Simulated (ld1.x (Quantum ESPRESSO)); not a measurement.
**Pseudopotential generation for Sb: TM, LDA (PW92)**

Do these settings give a usable potential? It is generated, then checked for transferability, scattering, ghosts and hardness.

Program: ld1.x (Quantum ESPRESSO) 7.5. Reference atom: LDA (PW92), scalar-relativistic, spherical and spin-unpolarised. All values are calculated.

**1. The design**

The settings as typed:

| Item | Value |
| --- | --- |
| element | antimony (Sb, Z = 51) |
| type | norm-conserving Troullier–Martins (Kleinman–Bylander form) |
| frozen core | [Kr] |
| valence charge | 15 |
| reference configuration | 4d10 5s2 5p3 |
| partial waves | 5s (bound): rc 1.35 bohr; 5p (bound): rc 2.10 bohr; 4d (bound): rc 1.30 bohr |
| local potential | all-electron potential smoothed inside 2.05 bohr (lloc = -2) |
| core correction | a·sin(br)/r model core inside 0.60 bohr |

An earlier all-electron run gives the scale for the radii.

All-electron outer shells of the reference configuration (LDA (PW92), scalar-relativistic, ld1.x):

```csv
shell,level (eV),outermost node (bohr),outermost maximum (bohr)
4s,-148.50,0.39,0.73
4p,-101.61,0.39,0.76
4d,-33.56,0.38,0.84
5s,-13.09,0.95,1.88
5p,-4.99,1.04,2.32
```

**2. Generation**

Input file Sb.in:

```
 &input
   title='Sb', zed=51., rel=1, dft='PW', iswitch=3,
   config='[Kr] 4d10 5s2 5p3',
   nld=3, rlderiv=2.30, eminld=-4.0, emaxld=5.0, deld=0.02
 /
 &inputp
   pseudotype=2, tm=.true., lloc=-2, rcloc=2.05,
   nlcc=.true., rcore=0.60,
   file_pseudopw='Sb.UPF', file_wfcaegen='ae.wfc', file_wfcncgen='nc.wfc', file_beta='beta', file_chi='chi'
 /
3
5S  1  0   2.00   0.00  1.35  1.35  0.0
5P  2  1   3.00   0.00  2.10  2.10  0.0
4D  3  2  10.00   0.00  1.30  1.30  0.0
 &test
   configts(1)='4d10 5s2 5p3'
 /
```

Command:

```
$ ld1.x < Sb.in > Sb.out
```

The output, Sb.out (without the banner and most projector matrices):

```text
     Program LD1 v.7.5
     --------------------------- All-electron run ----------------------------

     Sb
     scalar relativistic calculation

     atomic number is 51.00
     dft =PW   lsd =0 sic =0 latt =0  beta=0.20 tr2=1.0E-14
     Exchange-correlation= PW
                           (   1   4   0   0   0   0   0)
     mesh =1243 r(mesh) =  98.80758 a.u. xmin = -7.00 dx = 0.01250
     1 Ry =  13.60569312 eV, c = 137.03599908

     n l     nl                  e(Ry)          e(Ha)          e(eV)
     1 0     1S 1( 2.00)     -2224.8633     -1112.4317    -30270.8078
     2 0     2S 1( 2.00)      -338.6274      -169.3137     -4607.2603
     2 1     2P 1( 6.00)      -304.1820      -152.0910     -4138.6070
     3 0     3S 1( 2.00)       -66.3499       -33.1749      -902.7364
     3 1     3P 1( 6.00)       -55.1207       -27.5603      -749.9548
     4 0     4S 1( 2.00)       -10.9142        -5.4571      -148.4955
     4 1     4P 1( 6.00)        -7.4679        -3.7340      -101.6061
     3 2     3D 1(10.00)       -37.9340       -18.9670      -516.1182
     4 2     4D 1(10.00)        -2.4665        -1.2332       -33.5583
     5 0     5S 1( 2.00)        -0.9618        -0.4809       -13.0853
     5 1     5P 1( 3.00)        -0.3670        -0.1835        -4.9927

     final scf error:  8.4E-15 reached in  36 iterations

     Etot =  -12951.934647 Ry,   -6475.967323 Ha, -176220.048155 eV

     Ekin =   13543.010712 Ry,    6771.505356 Ha,  184262.047709 eV
     Encl =  -31335.942556 Ry,  -15667.971278 Ha, -426347.218133 eV
     Eh   =    5170.143085 Ry,    2585.071543 Ha,   70343.380223 eV
     Exc  =    -329.145889 Ry,    -164.572944 Ha,   -4478.257954 eV

     normalization and overlap integrals

     s(1S/1S) =  1.000000  <r> =   0.0284  <r2> =    0.0011  r(max) =   0.0184
     s(2S/2S) =  1.000000  <r> =   0.1227  <r2> =    0.0178  r(max) =   0.1034
     s(2P/2P) =  1.000000  <r> =   0.1072  <r2> =    0.0140  r(max) =   0.0826
     s(3S/3S) =  1.000000  <r> =   0.3311  <r2> =    0.1253  r(max) =   0.2991
     s(3P/3P) =  1.000000  <r> =   0.3292  <r2> =    0.1257  r(max) =   0.2954
     s(4S/4S) =  1.000000  <r> =   0.7907  <r2> =    0.7076  r(max) =   0.7266
     s(4P/4P) =  1.000000  <r> =   0.8524  <r2> =    0.8303  r(max) =   0.7639
     s(3D/3D) =  1.000000  <r> =   0.3057  <r2> =    0.1108  r(max) =   0.2449
     s(4D/4D) =  1.000000  <r> =   1.0318  <r2> =    1.2596  r(max) =   0.8442
     s(5S/5S) =  1.000000  <r> =   2.2153  <r2> =    5.5935  r(max) =   1.8789
     s(5P/5P) =  1.000000  <r> =   2.9039  <r2> =    9.8264  r(max) =   2.3237

     ------------------------ End of All-electron run ------------------------

     --------------------- Generating NC pseudopotential ---------------------

      Generating local potential from pseudized AE potential:
      Matching radius rcloc =   2.0500
      Enforcing V''(0)=0 (lloc=-2)

      Local pseudo, rcloc= 2.051 Estimated cut-off energy=     7.61 Ry

      Computing core charge for nlcc:

       r > 0.60 : true rho core
       r < 0.60 : rho core = a sin(br)/r    a=  30.58  b=   3.61

      Integrated core pseudo-charge :  11.90

      Wfc   5S  rcut= 1.341  Using Troullier-Martins method

      Wfc   5P  rcut= 2.103  Using Troullier-Martins method

      Wfc   4D  rcut= 1.308  Using Troullier-Martins method

     ------------------- End of pseudopotential generation -------------------

     [... the all-electron block is printed once more ...]


     Computing logarithmic derivative in   2.30930
     Computing logarithmic derivative in   2.30930
     Computing the partial wave expansion
     R is outside the sphere for l=    0 j= 0.00
     R is outside the sphere for l=    1 j= 0.00
     R is outside the sphere for l=    2 j= 0.00

     ---------------------- Testing the pseudopotential ----------------------

     Sb
     scalar relativistic calculation

     atomic number is 51.00   valence charge is 15.00
     dft =PW   lsd =0 sic =0 latt =0  beta=0.20 tr2=1.0E-14
     mesh =1243 r(mesh) =  98.80758 xmin = -7.00 dx = 0.01250

     n l     nl             e AE (Ry)        e PS (Ry)    De AE-PS (Ry)
     3 2     4D   1(10.00)       -2.46649       -2.46651        0.00002
     1 0     5S   1( 2.00)       -0.96175       -0.96173       -0.00002
     2 1     5P   1( 3.00)       -0.36695       -0.36695       -0.00000

     eps = 1.4E-15  iter =  6

     Etot =  -12951.934647 Ry,   -6475.967323 Ha, -176220.048155 eV
     Etotps =  -188.803441 Ry,     -94.401720 Ha,   -2568.801677 eV

     Ekin =     116.048045 Ry,      58.024023 Ha,    1578.914093 eV
     Encl =    -300.791437 Ry,    -150.395718 Ha,   -4092.475985 eV
     Ehrt =     139.065184 Ry,      69.532592 Ha,    1892.078213 eV
     Ecxc =     -50.641160 Ry,     -25.320580 Ha,    -689.008078 eV
     (Ecc =     -25.149437 Ry,     -12.574719 Ha,    -342.175527 eV)
     Epseu=     -92.484073 Ry,     -46.242037 Ha,   -1258.309920 eV

     ---------------------- End of pseudopotential test ----------------------
```

Run time: 2.1 s. Hardware: 1 thread of Neoverse-V1, shared host. (Generation and the later configuration tests together.)

All-electron and pseudo partial waves u(r) = r·R(r), from the program's wave files:

| r (bohr) | 4d AE | 4d PS |
| --- | --- | --- |
| 0.105 | -0.3509 | 0.0111 |
| 0.210 | -0.5663 | 0.0821 |
| 0.315 | -0.2697 | 0.2418 |
| 0.420 | 0.1998 | 0.4723 |
| 0.525 | 0.6102 | 0.7192 |
| 0.630 | 0.8850 | 0.9213 |
| 0.735 | 1.0281 | 1.0421 |
| 0.840 | 1.0707 | 1.0784 |
| 0.945 | 1.0469 | 1.0510 |
| 1.050 | 0.9838 | 0.9850 |
| 1.155 | 0.9003 | 0.9005 |
| 1.260 | 0.8090 | 0.8090 |
| 1.365 | 0.7175 | 0.7175 |
| 1.470 | 0.6303 | 0.6303 |
| 1.575 | 0.5497 | 0.5497 |
| 1.680 | 0.4768 | 0.4768 |
| 1.785 | 0.4118 | 0.4118 |
| 1.890 | 0.3546 | 0.3546 |
| 1.995 | 0.3044 | 0.3044 |
| 2.100 | 0.2609 | 0.2609 |
| 2.205 | 0.2231 | 0.2231 |
| 2.310 | 0.1906 | 0.1906 |
| 2.415 | 0.1626 | 0.1626 |
| 2.520 | 0.1387 | 0.1387 |
| 2.625 | 0.1181 | 0.1181 |
| 2.730 | 0.1005 | 0.1005 |

**3. Testing the new file in other configurations**

Input file Sb.test.in:

```
 &input
   title='Sb', zed=51., rel=1, dft='PW', iswitch=2,
   config='[Kr] 4d10 5s2 5p3'
 /
 &test
   file_pseudo='Sb.UPF', nconf=10,
   configts(1)='4d10 5s2 5p3',
   configts(2)='4d10 5s2 5p2',
   configts(3)='4d10 5s2 5p1',
   configts(4)='4d10 5s2 5p0',
   configts(5)='4d9 5s2 5p3',
   configts(6)='4d10 5s1 5p4',
   configts(7)='4d10 5s0 5p5',
   configts(8)='4d10 5s1 5p3',
   configts(9)='4d10 5s2 5p3', lsdts(9)=1,
   configts(10)='4d10 5s2 5p2', lsdts(10)=1
 /
```

Command:

```
$ ld1.x < Sb.test.in > Sb.test.out
```

Sb.test.out, the pseudopotential blocks:

```text
     ---------------------- Testing the pseudopotential ----------------------

     Sb
     scalar relativistic calculation

     atomic number is 51.00   valence charge is 15.00
     dft =PW   lsd =0 sic =0 latt =0  beta=0.20 tr2=1.0E-14
     mesh =1243 r(mesh) =  98.80758 xmin = -7.00 dx = 0.01250

     n l     nl             e AE (Ry)        e PS (Ry)    De AE-PS (Ry)
     3 2     4D   1(10.00)       -2.46649       -2.46651        0.00002
     1 0     5S   1( 2.00)       -0.96175       -0.96173       -0.00002
     2 1     5P   1( 3.00)       -0.36695       -0.36695       -0.00000

     eps = 9.0E-16  iter =  6

     Etot =  -12951.934647 Ry,   -6475.967323 Ha, -176220.048155 eV
     Etotps =  -188.803441 Ry,     -94.401720 Ha,   -2568.801679 eV

     Ekin =     116.048045 Ry,      58.024023 Ha,    1578.914094 eV
     Encl =    -300.791437 Ry,    -150.395719 Ha,   -4092.475989 eV
     Ehrt =     139.065184 Ry,      69.532592 Ha,    1892.078216 eV
     Ecxc =     -50.641160 Ry,     -25.320580 Ha,    -689.008078 eV
     (Ecc =     -25.149437 Ry,     -12.574719 Ha,    -342.175527 eV)
     Epseu=     -92.484073 Ry,     -46.242037 Ha,   -1258.309922 eV

     ---------------------- End of pseudopotential test ----------------------

     ---------------------- Testing the pseudopotential ----------------------

     Sb
     [...]
     n l     nl             e AE (Ry)        e PS (Ry)    De AE-PS (Ry)
     3 2     4D   1(10.00)       -3.09424       -3.08777       -0.00647  !
     1 0     5S   1( 2.00)       -1.54004       -1.53879       -0.00125
     2 1     5P   1( 2.00)       -0.89873       -0.89854       -0.00020

     eps = 6.6E-15  iter = 13

     Etot =  -12951.308826 Ry,   -6475.654413 Ha, -176211.533425 eV
     Etotps =  -188.177561 Ry,     -94.088780 Ha,   -2560.286144 eV
     dEtot_ae =       0.625821 Ry
     dEtot_ps =       0.625880 Ry,   Delta E=      -0.000059 Ry

     [...]
     ---------------------- End of pseudopotential test ----------------------

     ---------------------- Testing the pseudopotential ----------------------

     Sb
     [...]
     n l     nl             e AE (Ry)        e PS (Ry)    De AE-PS (Ry)
     3 2     4D   1(10.00)       -3.82131       -3.80545       -0.01585  !
     1 0     5S   1( 2.00)       -2.19149       -2.18862       -0.00287
     2 1     5P   1( 1.00)       -1.49989       -1.49976       -0.00014

     eps = 9.6E-15  iter = 10

     Etot =  -12950.114663 Ry,   -6475.057331 Ha, -176195.286008 eV
     Etotps =  -186.983315 Ry,     -93.491657 Ha,   -2544.037602 eV
     dEtot_ae =       1.819984 Ry
     dEtot_ps =       1.820126 Ry,   Delta E=      -0.000142 Ry

     [...]
     ---------------------- End of pseudopotential test ----------------------

     ---------------------- Testing the pseudopotential ----------------------

     Sb
     [...]
     n l     nl             e AE (Ry)        e PS (Ry)    De AE-PS (Ry)
     3 2     4D   1(10.00)       -4.62681       -4.59984       -0.02696  !
     1 0     5S   1( 2.00)       -2.89550       -2.89133       -0.00417
     2 1     5P   1( 0.00)       -2.15025       -2.15140        0.00115

     eps = 9.3E-15  iter = 17

     Etot =  -12948.293384 Ry,   -6474.146692 Ha, -176170.506251 eV
     Etotps =  -185.161227 Ry,     -92.580614 Ha,   -2519.246837 eV
     dEtot_ae =       3.641263 Ry
     dEtot_ps =       3.642214 Ry,   Delta E=      -0.000951 Ry

     [...]
     ---------------------- End of pseudopotential test ----------------------

     ---------------------- Testing the pseudopotential ----------------------

     Sb
     [...]
     n l     nl             e AE (Ry)        e PS (Ry)    De AE-PS (Ry)
     3 2     4D   1( 9.00)       -3.55964       -3.56614        0.00650  !
     1 0     5S   1( 2.00)       -1.70307       -1.70475        0.00168
     2 1     5P   1( 3.00)       -1.00696       -0.99743       -0.00953  !

     eps = 9.2E-15  iter = 14

     Etot =  -12948.935724 Ry,   -6474.467862 Ha, -176179.245733 eV
     Etotps =  -185.797529 Ry,     -92.898765 Ha,   -2527.904169 eV
     dEtot_ae =       2.998923 Ry
     dEtot_ps =       3.005912 Ry,   Delta E=      -0.006989 Ry

     [...]
     ---------------------- End of pseudopotential test ----------------------

     ---------------------- Testing the pseudopotential ----------------------

     Sb
     [...]
     n l     nl             e AE (Ry)        e PS (Ry)    De AE-PS (Ry)
     3 2     4D   1(10.00)       -2.56824       -2.57688        0.00864  !
     1 0     5S   1( 1.00)       -1.02084       -1.02258        0.00173
     2 1     5P   1( 4.00)       -0.40867       -0.40806       -0.00062

     eps = 3.1E-15  iter = 15

     Etot =  -12951.331077 Ry,   -6475.665538 Ha, -176211.836166 eV
     Etotps =  -188.198778 Ry,     -94.099389 Ha,   -2560.574818 eV
     dEtot_ae =       0.603570 Ry
     dEtot_ps =       0.604663 Ry,   Delta E=      -0.001093 Ry

     [...]
     ---------------------- End of pseudopotential test ----------------------

     ---------------------- Testing the pseudopotential ----------------------

     Sb
     [...]
     n l     nl             e AE (Ry)        e PS (Ry)    De AE-PS (Ry)
     3 2     4D   1(10.00)       -2.66459       -2.68681        0.02222  !
     1 0     5S   1( 0.00)       -1.07563       -1.08096        0.00532  !
     2 1     5P   1( 5.00)       -0.44740       -0.44651       -0.00088

     eps = 9.3E-15  iter =  9

     Etot =  -12950.710799 Ry,   -6475.355400 Ha, -176203.396856 eV
     Etotps =  -187.574347 Ry,     -93.787174 Ha,   -2552.079004 eV
     dEtot_ae =       1.223848 Ry
     dEtot_ps =       1.229094 Ry,   Delta E=      -0.005246 Ry

     [...]
     ---------------------- End of pseudopotential test ----------------------

     ---------------------- Testing the pseudopotential ----------------------

     Sb
     [...]
     n l     nl             e AE (Ry)        e PS (Ry)    De AE-PS (Ry)
     3 2     4D   1(10.00)       -3.19701       -3.19943        0.00242
     1 0     5S   1( 1.00)       -1.60112       -1.60159        0.00046
     2 1     5P   1( 3.00)       -0.94581       -0.94454       -0.00127

     eps = 8.3E-15  iter = 20

     Etot =  -12950.660499 Ry,   -6475.330249 Ha, -176202.712483 eV
     Etotps =  -187.528981 Ry,     -93.764491 Ha,   -2551.461772 eV
     dEtot_ae =       1.274148 Ry
     dEtot_ps =       1.274460 Ry,   Delta E=      -0.000311 Ry

     [...]
     ---------------------- End of pseudopotential test ----------------------

     ---------------------- Testing the pseudopotential ----------------------

     Sb
     [...]
     n l     nl             e AE (Ry)        e PS (Ry)    De AE-PS (Ry)
     3 2     4D   1( 5.00)       -2.45981       -2.46004        0.00022
     1 0     5S   1( 1.00)       -0.99905       -0.99934        0.00029
     2 1     5P   1( 3.00)       -0.40573       -0.40607        0.00033
     3 2     4D   2( 5.00)       -2.43788       -2.43812        0.00023
     1 0     5S   2( 1.00)       -0.88407       -0.88339       -0.00067
     2 1     5P   2( 0.00)       -0.28995       -0.28932       -0.00063

     eps = 8.0E-15  iter =  9

     Etot =  -12952.020027 Ry,   -6476.010014 Ha, -176221.209816 eV
     Etotps =  -188.889576 Ry,     -94.444788 Ha,   -2569.973600 eV
     dEtot_ae =      -0.085381 Ry
     dEtot_ps =      -0.086135 Ry,   Delta E=       0.000754 Ry

     [...]
     ---------------------- End of pseudopotential test ----------------------

     ---------------------- Testing the pseudopotential ----------------------

     Sb
     [...]
     n l     nl             e AE (Ry)        e PS (Ry)    De AE-PS (Ry)
     3 2     4D   1( 5.00)       -3.09615       -3.08993       -0.00622  !
     1 0     5S   1( 1.00)       -1.57594       -1.57499       -0.00095
     2 1     5P   1( 2.00)       -0.93598       -0.93615        0.00017
     3 2     4D   2( 5.00)       -3.07852       -3.07210       -0.00641  !
     1 0     5S   2( 1.00)       -1.48515       -1.48358       -0.00158
     2 1     5P   2( 0.00)       -0.84160       -0.84104       -0.00056

     eps = 3.0E-15  iter = 11

     Etot =  -12951.355311 Ry,   -6475.677656 Ha, -176212.165891 eV
     Etotps =  -188.224419 Ry,     -94.112210 Ha,   -2560.923687 eV
     dEtot_ae =       0.579336 Ry
     dEtot_ps =       0.579022 Ry,   Delta E=       0.000314 Ry

     [...]
     ---------------------- End of pseudopotential test ----------------------
```

Excitation and ionisation energies from 4d10 5s2 5p3, with the error of the potential. Spin-polarised rows fill open shells by Hund's rule and count from the unpolarised reference.

| valence configuration | charge | ΔE all-electron (eV) | error AE − PS (meV) |
| --- | --- | --- | --- |
| 4d10 5s2 5p2 | +1 | 8.515 | -0.8 |
| 4d10 5s2 5p1 | +2 | 24.762 | -1.9 |
| 4d10 5s2 5p0 | +3 | 49.542 | -13 |
| 4d9 5s2 5p3 | +1 | 40.802 | -95 |
| 4d10 5s1 5p4 | 0 | 8.212 | -15 |
| 4d10 5s0 5p5 | 0 | 16.651 | -71 |
| 4d10 5s1 5p3 | +1 | 17.336 | -4.2 |
| 4d10 5s2 5p3 (spin-polarised) | 0 | -1.162 | +10 |
| 4d10 5s2 5p2 (spin-polarised) | +1 | 7.882 | +4.3 |

**4. Logarithmic derivatives**

Taken from the files of the generation run. The phase is arctan(r·u′/u) with u = r·R, unwrapped, with energies in Ry. A pole is an energy at which the radial function vanishes at the test radius. The pseudo phase is shifted by a multiple of π to meet the all-electron one at the reference energy. Levels narrower than the energy grid can be missing from the poles. The last column is the largest difference on the grid between −1 and +1 Ry.

```tsv
channel	radius (bohr)	reference (Ry)	poles AE	poles PS	window around the reference with phases within 0.05 rad (Ry)	largest difference near zero (rad)
s	2.31	-0.96	1.16	0.83, 3.68	below 1.1	0.035
p	2.31	-0.37	2.71	2.30	below 2.8	0.014
d	2.31	-2.47	-2.35	-2.34	below 0.3	0.104
```

Phases (rad) along the scan:

| E (Ry) | d AE | d PS | s AE | s PS |
| --- | --- | --- | --- | --- |
| -4.00 | 1.332 | 1.333 | 1.281 | 1.278 |
| -3.52 | 1.301 | 1.303 | 1.243 | 1.239 |
| -3.04 | 1.230 | 1.234 | 1.187 | 1.182 |
| -2.56 | -0.275 | -0.267 | 1.096 | 1.090 |
| -2.08 | -1.718 | -1.715 | 0.922 | 0.913 |
| -1.60 | -1.800 | -1.794 | 0.496 | 0.486 |
| -1.12 | -1.851 | -1.843 | -0.440 | -0.441 |
| -0.64 | -1.906 | -1.891 | -1.086 | -1.089 |
| -0.16 | -1.977 | -1.952 | -1.337 | -1.346 |
| 0.32 | -2.086 | -2.037 | -1.458 | -1.476 |
| 0.80 | -2.278 | -2.174 | -1.531 | -1.566 |
| 1.28 | -2.675 | -2.422 | -1.583 | -1.651 |
| 1.76 | -3.402 | -2.907 | -1.624 | -1.801 |
| 2.24 | -4.014 | -3.594 | -1.660 | -3.106 |
| 2.72 | -4.311 | -4.068 | -1.696 | -4.512 |
| 3.20 | -4.462 | -4.310 | -1.734 | -4.653 |
| 3.68 | -4.552 | -4.443 | -1.779 | -4.713 |
| 4.16 | -4.612 | -4.525 | -1.837 | -4.752 |
| 4.64 | -4.657 | -4.582 | -1.919 | -4.783 |

**5. Cutoff and ghost test in a Bessel basis**

This step uses the generator's waves and projectors in a separate script. Basis: spherical Bessel functions vanishing at 20 bohr, q² up to the cutoff; potential fixed at the reference.

All-electron valence levels (Ry): 5s -0.9617, 5p -0.3669, 4d -2.4665. The lowest levels of each channel (Ry) by cutoff; the last column sums, over occupied levels, occupation times the distance from the level at 400 Ry. A positive value at high cutoff is not a bound level.

| cutoff (Ry) | s #1 | s #2 | p #1 | d #1 | f #1 | Σ f·Δε (mRy) |
| --- | --- | --- | --- | --- | --- | --- |
| 8 | -83.2754 | -0.5688 | -0.3584 | -0.0080 | 0.1109 | 25400.3 |
| 21 | -192.3011 | -0.6675 | -0.3670 | -0.5498 | 0.1109 | 19759.0 |
| 45 | -484.3508 | -0.9382 | -0.3674 | -2.0539 | 0.1109 | 4175.1 |
| 80 | -505.9935 | -0.9505 | -0.3674 | -2.4553 | 0.1109 | 136.2 |
| 120 | -537.6446 | -0.9598 | -0.3674 | -2.4663 | 0.1109 | 7.6 |
| 140 | -541.1023 | -0.9607 | -0.3674 | -2.4664 | 0.1109 | 5.2 |
| 200 | -548.8363 | -0.9621 | -0.3674 | -2.4666 | 0.1109 | 0.6 |
| 260 | -549.5966 | -0.9622 | -0.3674 | -2.4666 | 0.1109 | 0.2 |
| 400 | -550.5829 | -0.9623 | -0.3674 | -2.4666 | 0.1109 | 0.0 |

The sum stays within 10 mRy from 120 Ry and within 1 mRy from 200 Ry. The sum leaves out empty levels, which can need more. Ghost test: ghost state, bound below the all-electron valence or empty levels of the same l: s at -7491.1 eV.

**6. Outcome**

| quantity | value |
| --- | --- |
| cutoffs for 10 and 1 mRy, occupied levels | 120 Ry and 200 Ry |
| bound ghosts | s at -7491.06 eV |
| largest test error (AE − PS), unpolarised tests | -95 meV, for 4d9 5s2 5p3 |
| largest phase difference near zero energy, channels read | 0.104 rad |

What this shows: It has a bound ghost (s), a state that the atom doesn't have, and that rules the file out. By total energies transferability is fair: the largest error is 95 meV on 40.8 eV, for 4d9 5s2 5p3. It counts as hard, with 120 Ry needed at the looser tolerance. The slowest occupied level is 5s: taken alone it needs 180 Ry to come within 1 mRy, against 100 Ry for 4d. Of the channels read, d scatters worst near zero energy, by up to 0.10 rad. These are tests on the free atom; a crystal test is still owed.
